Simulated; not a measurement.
# NiSe: the cost of one run

Method: DFT PBEsol, scalar-relativistic, plane waves, PAW.

3 further runs of the same task are left out: 3 set aside as unsound or not needed. Runs told in other sessions of the task aren't counted.

### 1 The system as given

It takes space group P6_3/mmc (No. 194, hexagonal). Conventional cell: a = 4.223 Å, b = 4.223 Å, c = 5.542 Å, α = 90.00°, β = 90.00°, γ = 120.00°. Te (site symmetry -6m2) is surrounded by 6 Pt at 2.80 Å. Pt (site symmetry -3m) has 2 Pt at 2.77 Å and 6 Te at 2.80 Å in its first shell of neighbours.

Structure file:

```xyz
4
Lattice="4.2231 0.0000 0.0000 -2.1116 3.6574 0.0000 0.0000 0.0000 5.5416" Properties=species:S:1:pos:R:3 pbc="T T T"
Te    0.0000    2.4382    1.3854
Te    2.1116    1.2191    4.1562
Pt    0.0000    0.0000    0.0000
Pt    0.0000    0.0000    2.7708
```

It is the result of an earlier relaxation at this level (volume 21.40 Å³/atom; gap on the mesh: none (metal)).

### 2 Pt → Ni, Te → Se: the starting cell

The start of NiSe: fractional positions of relaxed TePt, cell scaled by 0.925, a guess from tabulated radii. Atoms that may carry a moment start with parallel spins.

### 3 A first look at the start (NiSe)

input.yaml

```yaml
crystal:
  lattice:
    - [3.9073118342, 0.0, 0.0]
    - [-1.9536559171, 3.3838313089, 0.0]
    - [0.0, 0.0, 5.12720747]
  atoms:
    - { symbol: Se, position: [0.3333333333, 0.6666666667, 0.25] }
    - { symbol: Se, position: [0.6666666667, 0.3333333333, 0.75] }
    - { symbol: Ni, position: [0.0, 0.0, 0.0], spin: 2.0 }
    - { symbol: Ni, position: [0.0, 0.0, 0.5], spin: 2.0 }
basis:
  ecutwfc: 420
kpoints:
  mp_grid: { grid: [6, 6, 4] }
hamiltonian:
  xc: pbesol
scf:
  occupations: { method: gaussian, width: 0.1 }
  lower_state_search: "off"
output:
  forces: true
  stress: true
  eigenvalues: true
  populations: true
magnetization:
  spin_polarized: true
```

Started as:

```
> dft run input.yaml --threads 1 --pin off --max-ram 2560MiB --backend cpu --events-out ev --progress --plain --runs-dir out
```

**Question.** How long does this run take on 1 thread of Arm Neoverse N1, shared host, and how much memory does it need?

About 23 s, with a peak of 0.4 GiB.
